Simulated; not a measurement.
**Ni: one candidate structure**

Aim: relax Ni from this start, indium (bct) type (I4/mmm, No. 139), and see where it ends.

Method: DFT r2SCAN, scalar-relativistic, plane waves, PAW.

**1. The structure to begin with**

The structure is tetragonal, space group I4/mmm (No. 139). The conventional cell has a = 2.438 Å, b = 2.438 Å, c = 3.709 Å, α = 90.00°, β = 90.00°, γ = 90.00°. Around Ni (site symmetry 4/mmm) lie 12 Ni at 2.44 to 2.53 Å.

Coordinates:

```cif
data_structure
_symmetry_space_group_name_H-M 'I4/mmm'
_symmetry_Int_Tables_number 139
_cell_length_a 2.4383
_cell_length_b 2.4383
_cell_length_c 3.7095
_cell_angle_alpha 90.000
_cell_angle_beta 90.000
_cell_angle_gamma 90.000
_cell_volume 22.05
loop_
_atom_site_label
_atom_site_type_symbol
_atom_site_symmetry_multiplicity
_atom_site_Wyckoff_symbol
_atom_site_fract_x
_atom_site_fract_y
_atom_site_fract_z
_atom_site_occupancy
Ni1 Ni 2 a 0.00000 0.00000 0.00000 1
```

**2. Quick check of gap, pressure and forces**

Input file input.yaml:

```yaml
crystal:
  lattice:
    - [-1.2191303942, 1.2191303942, 1.8547290463]
    - [1.2191303942, -1.2191303942, 1.8547290463]
    - [1.2191303942, 1.2191303942, -1.8547290463]
  atoms:
    - { symbol: Ni, position: [0.0, 0.0, 0.0], spin: 2.0 }
basis:
  ecutwfc: 500
kpoints:
  mp_grid: { grid: [10, 10, 10] }
hamiltonian:
  xc: r2scan
scf:
  occupations: { method: gaussian, width: 0.1 }
  lower_state_search: "off"
output:
  forces: true
  stress: true
  eigenvalues: true
  populations: true
magnetization:
  spin_polarized: true
```

Log, shortened:

```text
Warning: RAYON_NUM_THREADS=1 ignored (pool sized by the plan → 1); use --threads N
[...]
Pseudopotentials: kind: paw
Pseudopotential: Ni, paw, valence charge 18, recommended cutoff 500 eV (meta_gga), Ni.paw
Functional definition: r2SCAN
[...]
Crystal: 1 atoms, lattice volume = 11.027 Å³
Basis set: ecut = 500 eV, 283 PW (Γ), exchange–correlation on 80×80×80 points (64 copies of the dense FFT grid, shifted against one another)
Bands: 14, of which v1, the nominal top of the filled ones, is band 9 counted from 1 (8 counted from 0)
Symmetry: 16 space group operations
Space group: I4/mmm (ITA 139), of the structure as read, at distance tolerance 2.2e-5 Å
Magnetic group: BNS 139.531 (UNI 1191), of the structure as read, at distance tolerance 2.2e-5 Å
k-points: 102 of 1000
[...]
Starting moments: Σ|m| = 2 μB on 1 of 1 site
[...]
SCF iter   1: F=-5845.143485 eV  HF=-5844.851960 eV  |F-HF|=2.92e-1  |Δ(HF+E_count)|=         —  Δρ=1.04e-1 (↑8.58e-2 ↓1.04e-1)  dr2=2.20e-2  dr2_τ=1.59e-2  dr2_m=9.01e-1  M=1.086 μB ∫|m|=1.204 μB  β_m=0.66  ethr=1.25e-4  ⟨swp⟩=1.0  Hψ=21239  notcnv=0
[...]
spin-set hold released at iteration 1 (the charge has settled, or the pull on large starting moments outlasts its swing): the magnetisation degrees of freedom join the quasi-Newton model from the next iteration; the mixer history was flushed
[...]
SCF iter  14: F=-5845.269117 eV  HF=-5845.269117 eV  |F-HF|=2.07e-9  |Δ(HF+E_count)|=   4.27e-8  Δρ=3.32e-6 (↑3.32e-6 ↓2.63e-6)  dr2=2.06e-9  dr2_τ=6.69e-12  dr2_m=3.74e-11  M=0.738 μB ∫|m|=0.911 μB  ethr=4.36e-11  ⟨swp⟩=2.3  Hψ=9938  notcnv=0
[...]
this state was not tested for a lower state beside it, because the mixer in use, unlike msr1, does not test its closes by its own steps (another_mixer; see scf.mixing.algorithm and scf.lower_state_search)
SCF converged after 14 iterations
Magnetization: 0.7380 μB (9.3690 up, 8.6310 down)
Absolute magnetization: 0.9125 μB (∫|ρ↑−ρ↓|, with the PAW one-centre terms)
Spin contamination: 0.0208 ħ² per cell (⟨S²⟩ above its minimum at these occupations)
Per-site moments (μB) at R_I (Å): [(0.8116744618596766, 1.005782575215)]
Free energy (F): -5845.269117 eV
[...]
E sigma→0 (E₀):  -5845.265561 eV
Entropy (-TS):   -0.007111 eV (-7.111 meV/atom)
Fermi energy:    17.851511 eV
[...]
--- Forces (eV/Å), atoms counted from 1 ---
  atom   1  Ni    -0.00000000     0.00000000     0.00000000
[...]
--- Stress (GPa, compression-positive) ---
       -5.381247       0.000000       0.000000
        0.000000      -5.381247      -0.000000
        0.000000       0.000000     -16.653361
  P = ⅓ Tr σ = -9.1386 GPa (-91.386 kbar)
--- Band table (eV; the first three rows and the last of 204) ---
  k-point 0 ↑: bands = ["-89.9347", "-48.7472", "-48.6977", "-48.6977", "8.3816", "14.5690", "15.0230", "15.0230", "15.8668", "16.3881", "42.0722", "45.5185", "46.3554", "46.3554"]
[...]
--- Löwdin populations: 1 site ---
  site symbol       q [e]    m [muB]
     0     Ni     17.7759     0.7916
  spilling = 0.012449 (of n_electrons = 18.000000)
```

Run time: 12 s. Hardware: 1 thread of an Arm CPU, shared host; peak memory 0.31 GiB.

Site by site:

```
atom  moment in the atom's sphere (μB)  Löwdin electrons
 Ni1                              0.81             17.78
```

The Löwdin counts miss 0.22 of the 18 electrons, which the atomic orbitals do not span, so they are no charges.

Read-out: pressure -9.1 GPa, largest force 0.00 eV/Å, gap on this mesh none (metal). With stress or forces this large, a rough relaxation on a coarse mesh goes ahead of the careful one.

**3. Rough relaxation on the coarse mesh**

Edit input.yaml of step 2 so:

```diff
@@ -6,3 +6,3 @@
   atoms:
-    - { symbol: Ni, position: [0.0, 0.0, 0.0], spin: 2.0 }
+    - { symbol: Ni, position: [0.0, 0.0, 0.0], spin: 0.89 }
 basis:
@@ -23 +23,6 @@
   spin_polarized: true
+relax:
+  adjacent_minimum: "off"
+  f_tol: 0.04
+  max_steps: 70
+  cell: { stress_tol: 0.4 }
```

Log:

```text
Warning: RAYON_NUM_THREADS=1 ignored (pool sized by the plan → 1); use --threads N
Engine: dft, aarch64-unknown-linux-gnu
[... 3 set-up lines as earlier in the session ...]
  parameter k0 = 0.174
  parameter k1 = 0.065
  parameter a1 = 4.9479
  exchange = r2scan_x(k0 = k0, k1 = k1, a1 = a1)
  correlation = r2scan_c
Crystal: 1 atoms, lattice volume = 11.027 Å³
Basis set: ecut = 500 eV, 283 PW (Γ), exchange–correlation on 80×80×80 points (64 copies of the dense FFT grid, shifted against one another)
Bands: 14, of which v1, the nominal top of the filled ones, is band 9 counted from 1 (8 counted from 0)
[... 2 set-up lines as earlier in the session ...]
Magnetic group: BNS 139.531 (UNI 1191), of the structure as read, at distance tolerance 2.2e-5 Å
k-points: 102 of 1000
Non-local potential: Ni, projectors of the file, l = 0: 3, l = 1: 2, l = 2: 3, l = 3: 1
PAW form: soft (Blöchl's): semilocal exchange-correlation on the pseudo side does not see the compensation charge
PAW frozen core: Ni, regenerated for the run's functional (the file was generated under x = pbe(κ = 0.804, μ = 0.2195149727645171), c = pbe(β = 0.06672455060314922))
PAW one-centre angular grid: Ni, 590 points (default); XC on 160 Gauss nodes
Initial density: superposition of atomic densities (chi_scale 0.1, normalization cell)
Starting moments: Σ|m| = 0.89 μB on 1 of 1 site
Initial wavefunctions: pseudopotential atomic-orbital guess
Functional: x = r2scan, c = r2scan; τ floored in thin density (d = 2e-4 eV/Å³)
iter 1 solved again at ethr=7.73e-4 eV; its pass at ethr=3.10e-3 eV (dr2=1.39e-1 eV) is discarded
SCF iter   1: F=-5845.185376 eV  HF=-5845.118208 eV  |F-HF|=6.72e-2  |Δ(HF+E_count)|=         —  Δρ=3.00e-2 (↑3.00e-2 ↓2.56e-2)  dr2=1.38e-1  dr2_τ=6.88e-3  dr2_m=1.10e-2  M=0.732 μB ∫|m|=0.778 μB  β_m=0.30  ethr=7.73e-4  ⟨swp⟩=1.0  Hψ=21184  notcnv=0
preconditioner: auto → none  [metal: Δε(μ)=0.004 eV  Ē_g=17.519 eV  σ=0.100 eV  W_gap=0.02  n_scr=0 (ndim 8)  ℏωp=35.4 eV  f_vac=0.000  D(μ)=1.90/eV (n_scr^D=26)]
SCF iter   2: F=-5845.245619 eV  HF=-5845.202276 eV  |F-HF|=4.33e-2  |Δ(HF+E_count)|=   8.41e-2  Δρ=1.51e-2 (↑9.79e-3 ↓1.51e-2)  dr2=3.99e-3  dr2_τ=4.75e-4  dr2_m=9.54e-3  M=0.737 μB ∫|m|=0.801 μB  β_m=0.30  ethr=7.65e-4  ⟨swp⟩=3.1  Hψ=5937  notcnv=0  κ⁻¹=1.0e0(r=1)
SCF iter   3: F=-5845.253861 eV  HF=-5845.227089 eV  |F-HF|=2.68e-2  |Δ(HF+E_count)|=   2.48e-2  Δρ=1.26e-2 (↑1.26e-2 ↓1.23e-2)  dr2=1.11e-2  dr2_τ=1.43e-4  dr2_m=7.46e-3  M=0.734 μB ∫|m|=0.814 μB  β_m=1.00  ethr=2.22e-5  ⟨swp⟩=2.1  Hψ=6167  notcnv=0  κ⁻¹=2.0e-3(r=2)
SCF iter   4: F=-5845.261809 eV  HF=-5845.249993 eV  |F-HF|=1.18e-2  |Δ(HF+E_count)|=   2.29e-2  Δρ=9.35e-3 (↑2.29e-3 ↓9.35e-3)  dr2=3.24e-3  dr2_τ=3.91e-5  dr2_m=3.23e-3  M=0.733 μB ∫|m|=0.859 μB  β_m=1.00  ethr=2.22e-5  ⟨swp⟩=2.1  Hψ=6913  notcnv=0  defer=7  κ⁻¹=3.2e-4(r=3)
SCF iter   5: F=-5845.265816 eV  HF=-5845.250790 eV  |F-HF|=1.50e-2  |Δ(HF+E_count)|=   7.97e-4  Δρ=2.49e-3 (↑2.49e-3 ↓2.20e-3)  dr2=2.41e-4  dr2_τ=8.71e-6  dr2_m=3.41e-4  M=0.731 μB ∫|m|=0.873 μB  β_m=1.00  ethr=1.80e-5  ⟨swp⟩=2.3  Hψ=6742  notcnv=0  defer=21  κ⁻¹=3.6e-5(r=4)
SCF iter   6: F=-5845.267202 eV  HF=-5845.256697 eV  |F-HF|=1.05e-2  |Δ(HF+E_count)|=   5.91e-3  Δρ=1.46e-3 (↑1.46e-3 ↓1.43e-3)  dr2=1.61e-5  dr2_τ=1.00e-6  dr2_m=1.92e-4  M=0.733 μB ∫|m|=0.883 μB  β_m=1.00  ethr=1.34e-6  ⟨swp⟩=2.0  Hψ=5465  notcnv=0  defer=21  κ⁻¹=4.9e-6(r=5)
SCF iter   7: F=-5845.267953 eV  HF=-5845.260838 eV  |F-HF|=7.12e-3  |Δ(HF+E_count)|=   4.14e-3  Δρ=1.54e-3 (↑7.68e-4 ↓1.54e-3)  dr2=4.56e-5  dr2_τ=7.03e-7  dr2_m=8.14e-5  M=0.735 μB ∫|m|=0.890 μB  β_m=1.00  ethr=8.92e-8  ⟨swp⟩=2.1  Hψ=4744  notcnv=0  defer=22  κ⁻¹=2.7e-7(r=6)
SCF iter   8: F=-5845.268329 eV  HF=-5845.263727 eV  |F-HF|=4.60e-3  |Δ(HF+E_count)|=   2.89e-3  Δρ=1.83e-3 (↑1.12e-3 ↓1.83e-3)  dr2=1.47e-4  dr2_τ=2.74e-6  dr2_m=3.46e-5  M=0.736 μB ∫|m|=0.894 μB  β_m=1.20  ethr=8.92e-8  ⟨swp⟩=2.0  Hψ=4693  notcnv=0  defer=22
Mixer restart at iter 8: flushing history
spin-set hold released at iteration 8 (site moments contracting): the magnetisation degrees of freedom join the quasi-Newton model from the next iteration; the mixer history was flushed
SCF iter   9: F=-5845.268627 eV  HF=-5845.265642 eV  |F-HF|=2.99e-3  |Δ(HF+E_count)|=   1.91e-3  Δρ=1.29e-3 (↑9.57e-4 ↓1.29e-3)  dr2=5.79e-5  dr2_τ=1.79e-6  dr2_m=1.27e-5  M=0.736 μB ∫|m|=0.898 μB  β_m=1.20  ethr=8.92e-8  ⟨swp⟩=2.0  Hψ=4657  notcnv=0  defer=22  κ⁻¹=1.0e0(r=1)
SCF iter  10: F=-5845.268889 eV  HF=-5845.267574 eV  |F-HF|=1.31e-3  |Δ(HF+E_count)|=   1.93e-3  Δρ=1.00e-3 (↑6.65e-4 ↓1.00e-3)  dr2=4.42e-5  dr2_τ=8.61e-7  dr2_m=7.85e-6  M=0.737 μB ∫|m|=0.902 μB  β_m=1.20  ethr=8.92e-8  ⟨swp⟩=2.0  Hψ=4660  notcnv=0  defer=22  κ⁻¹=1.7e-1(r=2)
SCF iter  11: F=-5845.269115 eV  HF=-5845.269105 eV  |F-HF|=1.05e-5  |Δ(HF+E_count)|=   1.53e-3  Δρ=1.26e-4 (↑9.90e-5 ↓1.26e-4)  dr2=1.05e-6  dr2_τ=2.54e-8  dr2_m=4.43e-7  M=0.738 μB ∫|m|=0.912 μB  β_m=1.20  ethr=8.92e-8  ⟨swp⟩=3.1  Hψ=5348  notcnv=0  defer=22  κ⁻¹=2.0e-3(r=3)
SCF iter  12: F=-5845.269116 eV  HF=-5845.269110 eV  |F-HF|=6.59e-6  |Δ(HF+E_count)|=   4.89e-6  Δρ=5.86e-5 (↑5.27e-5 ↓5.86e-5)  dr2=1.56e-7  dr2_τ=3.64e-9  dr2_m=9.61e-8  M=0.738 μB ∫|m|=0.911 μB  β_m=1.20  ethr=5.85e-9  ⟨swp⟩=2.1  Hψ=4652  notcnv=0  defer=22  κ⁻¹=1.6e-3(r=4)
SCF iter  13: F=-5845.269116 eV  HF=-5845.269107 eV  |F-HF|=8.99e-6  |Δ(HF+E_count)|=   2.57e-6  Δρ=4.27e-5 (↑2.61e-5 ↓4.27e-5)  dr2=1.49e-7  dr2_τ=1.53e-9  dr2_m=2.05e-8  M=0.738 μB ∫|m|=0.912 μB  β_m=1.20  ethr=5.56e-10  ⟨swp⟩=7.6  Hψ=14418  notcnv=0  κ⁻¹=3.4e-4(r=5)
SCF iter  14: F=-5845.269117 eV  HF=-5845.269115 eV  |F-HF|=1.37e-6  |Δ(HF+E_count)|=   8.33e-6  Δρ=2.56e-5 (↑1.93e-5 ↓2.56e-5)  dr2=4.96e-8  dr2_τ=5.48e-10  dr2_m=1.33e-9  M=0.738 μB ∫|m|=0.912 μB  β_m=1.20  ethr=5.56e-10  ⟨swp⟩=4.0  Hψ=13195  notcnv=0  κ⁻¹=2.8e-5(r=6)
SCF iter  15: F=-5845.269117 eV  HF=-5845.269117 eV  |F-HF|=1.84e-7  |Δ(HF+E_count)|=   1.32e-6  Δρ=1.82e-5 (↑9.56e-6 ↓1.82e-5)  dr2=1.48e-8  dr2_τ=2.13e-10  dr2_m=4.95e-9  M=0.738 μB ∫|m|=0.911 μB  β_m=1.20  ethr=2.76e-10  ⟨swp⟩=5.5  Hψ=12411  notcnv=0  κ⁻¹=1.2e-5(r=7)
SCF iter  16: F=-5845.269117 eV  HF=-5845.269117 eV  |F-HF|=5.71e-8  |Δ(HF+E_count)|=   1.68e-7  Δρ=3.65e-6 (↑3.42e-6 ↓3.65e-6)  dr2=1.33e-9  dr2_τ=1.64e-11  dr2_m=8.73e-11  M=0.738 μB ∫|m|=0.911 μB  ethr=8.20e-11  ⟨swp⟩=5.4  Hψ=12589  notcnv=0
SCF 1 converged in 16 iterations: F = -5845.269117 eV  dr2 = 1.33e-9
relax step   1: F+E_penalty+E_count = -5845.26911685 eV  Δ(F+E_penalty+E_count) = +0.000e0 eV  max|allowed force component| = 0.000e0 eV/Å  Δτ_max = 0.0000 Å  P = -9.140 GPa  Ω = 11.027 Å³  (16 SCF iters, dr2 threshold 1.00e-7 eV, accepted)
[... 16 lines left out ...]
relax step   2: F+E_penalty+E_count = -5845.29204507 eV  Δ(F+E_penalty+E_count) = -2.293e-2 eV  max|allowed force component| = 0.000e0 eV/Å  Δτ_max = 0.0000 Å  P = -4.547 GPa  Ω = 10.749 Å³  energy of the carried Pulay correction = +3.241e-4 eV  (8 SCF iters, dr2 threshold 1.00e-7 eV, accepted)
[... 13 lines left out ...]
relax step   3: F+E_penalty+E_count = -5845.30255473 eV  Δ(F+E_penalty+E_count) = -1.051e-2 eV  max|allowed force component| = 0.000e0 eV/Å  Δτ_max = 0.0000 Å  P = +1.175 GPa  Ω = 10.459 Å³  energy of the carried Pulay correction = +6.720e-4 eV  (9 SCF iters, dr2 threshold 1.00e-7 eV, accepted)
[... 11 lines left out ...]
relax step   4: F+E_penalty+E_count = -5845.30271615 eV  Δ(F+E_penalty+E_count) = -1.614e-4 eV  max|allowed force component| = 0.000e0 eV/Å  Δτ_max = 0.0000 Å  P = -0.081 GPa  Ω = 10.517 Å³  energy of the carried Pulay correction = +6.026e-4 eV  (7 SCF iters, dr2 threshold 1.00e-7 eV, accepted)
[... 12 lines left out ...]
relax step   5: F+E_penalty+E_count = -5845.30236719 eV  Δ(F+E_penalty+E_count) = +3.490e-4 eV  max|allowed force component| = 0.000e0 eV/Å  Δτ_max = 0.0000 Å  P = -0.135 GPa  Ω = 10.517 Å³  stress off target by 1.38e-1 GPa  SCF on the basis re-selected at this cell (its energy is not comparable with the rows above)  (7 SCF iters)
basis re-selected at this cell: Δ(F+E_penalty+E_count) = +3.490e-4 eV, ΔP = -0.054 GPa vs the last step (what re-selecting the basis moved, of the pressure what is left beyond the Pulay correction that the steps carried, after the strain that the cell walked since its last selection, with what the two solves' SCF thresholds leave and, on support functions, any second-order correction that the steps lacked; it is no measure of the basis error at this ecutwfc). The dense FFT grid was sized anew with the basis: this SCF ran on 18×18×18 points, the steps before it on 20×20×20, so part of this shift can come from that change (see relax.cell in the input reference). This SCF's stress stands 1.38e-1 GPa from its target on what of the cell is left free (relax.cell.stress_tol is 4.00e-1 GPa) and its largest allowed force component is 0.00e0 eV/Å (relax.f_tol is 4.00e-2 eV/Å): within both
SCF converged after 7 iterations
Stability not checked: this state was not tested for a lower state beside it, because the mixer in use, unlike msr1, does not test its closes by its own steps (another_mixer; see scf.mixing.algorithm and scf.lower_state_search)
Magnetization: 0.7340 μB (9.3670 up, 8.6330 down)
Absolute magnetization: 0.8987 μB (∫|ρ↑−ρ↓|, with the PAW one-centre terms)
Spin contamination: 0.0187 ħ² per cell (⟨S²⟩ above its minimum at these occupations)
Per-site moments (μB) at R_I (Å): [(0.7999255381314293, 1.0144120711403746)]
Free energy (F): -5845.302367 eV
Harris-Foulkes:  -5845.302367 eV  (|F-HF|=6.18e-10)
Internal energy: -5845.295422 eV  (E = F + TS)
E sigma→0 (E₀):  -5845.298894 eV
Entropy (-TS):   -0.006946 eV (-6.946 meV/atom)
Fermi energy:    18.944329 eV
--- Per-component energies (eV) ---
  E_band       = -297.707445
  E_kinetic    = 282.306448
  E_local      = -3386.913860  (includes V_loc(G=0)·N_el)
  E_nonlocal   = 640.138774
  E_hartree    = 1417.665200
  E_xc         = -78.963364
  E_vxc        = -117.244885  (∫ρ·V_xc dr)
  E_paw        = -1643.963006  (= ΣΔE_a)
  E_vpaw       = -560.021977  (= ΣTr[D̂ρ^β])
  E_aug_tail   = 0.000239  (compensation charges beyond the density's cutoff)
  E_vtau       = 8.698567  (kinetic-family band-sum trace: ∫τ·v_τ [+ j·A + Jᵃ·Aᵃ] dr)
  E_ewald      = -3075.265784
  E_core_change = -0.300069  (= ΣΔE_core)
  E_smearing   = -0.006946  (= −TS)
  E_closure    = -0.000000  (closes the sum)
  Σ components = -5845.302367   (vs F -5845.302367, Δ=0.00e0)
--- Forces (eV/Å), atoms counted from 1 ---
  atom   1  Ni    -0.00000000     0.00000000     0.00000000
  max |Σ_I F_I| component: 2.96e-31 eV/Å
--- Stress (GPa, compression-positive) ---
       -0.133030       0.000000       0.000000
        0.000000      -0.133030       0.000000
        0.000000       0.000000      -0.138166
  P = ⅓ Tr σ = -0.1347 GPa (-1.347 kbar)
--- Band table (eV; the first three rows and the last of 204) ---
  k-point 0 ↑: bands = ["-88.9251", "-47.6831", "-47.6831", "-47.6831", "9.1208", "15.8311", "15.8314", "15.8314", "17.1893", "17.1895", "43.4424", "47.9092", "47.9097", "47.9097"]
  k-point 1 ↑: bands = ["-88.9201", "-47.7066", "-47.6921", "-47.6920", "9.6709", "15.6382", "15.9856", "15.9858", "17.0134", "17.2597", "42.4680", "44.7565", "44.7567", "45.6959"]
  k-point 2 ↑: bands = ["-88.9069", "-47.7671", "-47.7154", "-47.7154", "11.1987", "15.1472", "16.4245", "16.4247", "16.6426", "17.4456", "40.8887", "40.8889", "41.0279", "42.0758"]
  k-point 101 ↓: bands = ["-87.5257", "-46.6092", "-46.4548", "-46.4548", "13.9808", "15.0011", "18.7668", "19.4892", "19.4892", "21.0088", "28.8558", "34.5175", "34.5175", "39.4966"]
--- Relaxed structure (4 steps of the walk, 4 accepted, 1 SCFs on fresh bases) ---
  F+E_penalty+E_count = -5845.30236719 eV   max|allowed force component| = 0.000e0 eV/Å   (the final SCF, on the basis selected at the relaxed cell)
  cell:  # Å, volume = 10.5165 Å³
    - [-1.2295903892610602, 1.2295903892610602, 1.7389632255100493]
    - [1.2295903892610602, -1.2295903892610602, 1.7389632255100493]
    - [1.2295903892610602, 1.2295903892610602, -1.7389632255100493]
  atoms:
    - { symbol: Ni, position: [0.0, 0.0, 0.0] }
--- Löwdin populations: 1 site ---
  site symbol       q [e]    m [muB]
     0     Ni     17.7775     0.7851
  spilling = 0.012362 (of n_electrons = 18.000000)
```

Wall time 43 s (1 thread of an Arm CPU, shared host); peak memory 0.33 GiB.

Relaxation path:

| step | E - E(step 1) (eV/cell) | largest force component (eV/Å) | pressure (GPa) | volume (Å³) |
| --- | --- | --- | --- | --- |
| 1 | 0.0000 | 0.0000 | -9.14 | 11.03 |
| 2 | -0.0229 | 0.0000 | -4.55 | 10.75 |
| 3 | -0.0334 | 0.0000 | 1.17 | 10.46 |
| 4 | -0.0336 | 0.0000 | -0.08 | 10.52 |
| 5 | -0.0333 | 0.0000 | -0.13 | 10.52 |

Step 1 is the start. Step 5 repeats the geometry before it on a plane-wave basis chosen anew for that cell, so its energy need not be comparable with the rows above.

Lengths and angles in the start's conventional setting:

|  | before | after | change |
| --- | --- | --- | --- |
| a (Å) | 2.438 | 2.459 | +0.9 % |
| b (Å) | 2.438 | 2.459 | +0.9 % |
| c (Å) | 3.709 | 3.478 | -6.2 % |
| volume (Å³/atom) | 11.03 | 10.52 | -4.6 % |
| shortest distance (Å) | 2.438 | 2.459 | +0.9 % |
| space group (0.01 Å) | I4/mmm | Fm-3m | changed |

Per atom:

```
atom  moment in the atom's sphere (μB)  Löwdin electrons
 Ni1                              0.80             17.78
```

The Löwdin counts miss 0.22 of the 18 electrons, which the atomic orbitals do not span, so they are no charges.

**4. Relaxing cell and atoms**

Input file input.yaml:

```yaml
crystal:
  lattice:
    - [0.0, 1.7389233449, 1.7389233449]
    - [1.7389233449, 0.0, 1.7389233449]
    - [1.7389233449, 1.7389233449, 0.0]
  atoms:
    - { symbol: Ni, position: [0.0, 0.0, 0.0], spin: 0.88 }
basis:
  ecutwfc: 500
kpoints:
  mp_grid: { grid: [28, 28, 28] }
hamiltonian:
  xc: r2scan
scf:
  occupations: { method: gaussian, width: 0.1 }
output:
  forces: true
  stress: true
  eigenvalues: true
  populations: true
magnetization:
  spin_polarized: true
relax:
  adjacent_minimum: "off"
  f_tol: 0.01
  max_steps: 80
  cell: { stress_tol: 0.05 }
```

Log, shortened:

```text
Warning: RAYON_NUM_THREADS=1 ignored (pool sized by the plan → 1); use --threads N
[...]
[... 3 set-up lines as earlier in the session ...]
[...]
Crystal: 1 atoms, lattice volume = 10.517 Å³
Basis set: ecut = 500 eV, 283 PW (Γ), exchange–correlation on 72×72×72 points (64 copies of the dense FFT grid, shifted against one another)
Bands: 14, of which v1, the nominal top of the filled ones, is band 9 counted from 1 (8 counted from 0)
Symmetry: 48 space group operations
Space group: Fm-3m (ITA 225), of the structure as read, at distance tolerance 2.2e-5 Å
Magnetic group: BNS 225.116 (UNI 1618), of the structure as read, at distance tolerance 2.2e-5 Å
k-points: 624 of 21952
[...]
Starting moments: Σ|m| = 0.88 μB on 1 of 1 site
[...]
       -0.029713      -0.000000       0.000000
       -0.000000      -0.029713      -0.000000
        0.000000      -0.000000      -0.029713
  P = ⅓ Tr σ = -0.0297 GPa (-0.297 kbar)
--- Band table (eV; the first three rows and the last of 1248) ---
  k-point 0 ↑: bands = ["-88.9344", "-47.6918", "-47.6918", "-47.6918", "9.1222", "15.8242", "15.8242", "15.8242", "17.1849", "17.1849", "43.4533", "47.9156", "47.9156", "47.9156"]
[...]
--- Relaxed structure (2 steps of the walk, 2 accepted, 1 SCFs on fresh bases) ---
  F+E_penalty+E_count = -5845.29303849 eV   max|allowed force component| = 0.000e0 eV/Å   (the final SCF, on the basis selected at the relaxed cell)
  cell:  # Å, volume = 10.5153 Å³
    - [-3.184607520559744e-36, 1.7388566186623307, 1.7388566186623307]
    - [1.7388566186623307, 2.388455640419807e-36, 1.7388566186623307]
    - [1.7388566186623307, 1.7388566186623307, 1.592303760279871e-36]
  atoms:
    - { symbol: Ni, position: [0.0, 0.0, 0.0] }
--- Löwdin populations: 1 site ---
  site symbol       q [e]    m [muB]
     0     Ni     17.7758     0.7804
  spilling = 0.012457 (of n_electrons = 18.000000)
```

Wall time 2.4 min (1 thread of an Arm CPU, shared host); peak memory 0.52 GiB.

Step by step:

| step | E - E(step 1) (eV/cell) | largest force component (eV/Å) | pressure (GPa) | volume (Å³) |
| --- | --- | --- | --- | --- |
| 1 | 0.0000 | 0.0000 | -0.05 | 10.52 |
| 2 | 0.0000 | 0.0000 | -0.03 | 10.52 |
| 3 | 0.0000 | 0.0000 | -0.03 | 10.52 |

Step 1 is the start. Step 3 repeats the geometry before it on a plane-wave basis chosen anew for that cell, so its energy need not be comparable with the rows above.

Lengths and angles in the start's conventional setting:

|  | before | after | change |
| --- | --- | --- | --- |
| a (Å) | 3.478 | 3.478 | 0.0 % |
| b (Å) | 3.478 | 3.478 | 0.0 % |
| c (Å) | 3.478 | 3.478 | 0.0 % |
| volume (Å³/atom) | 10.52 | 10.52 | 0.0 % |
| shortest distance (Å) | 2.459 | 2.459 | 0.0 % |
| space group (0.01 Å) | Fm-3m | Fm-3m | same |

The run keeps the 48 symmetry operations of the start, so it could not have lowered the symmetry.

Per atom:

```
atom  moment in the atom's sphere (μB)  Löwdin electrons
 Ni1                              0.80             17.78
```

The Löwdin counts miss 0.22 of the 18 electrons, which the atomic orbitals do not span, so they are no charges.

**5. Results**

| quantity | value |
| --- | --- |
| cell (conventional) | a = 3.478 Å, b = 3.478 Å, c = 3.478 Å, α = 90.00°, β = 90.00°, γ = 90.00° |
| space group | Fm-3m (No. 225) |
| volume | 10.52 Å³/atom |
| gap on the mesh | none (metal) |
| largest moment | 0.80 μB |

In words: The structure ended in another space group than at the start: I4/mmm to Fm-3m. The magnetic state reached may not be the lowest one. 
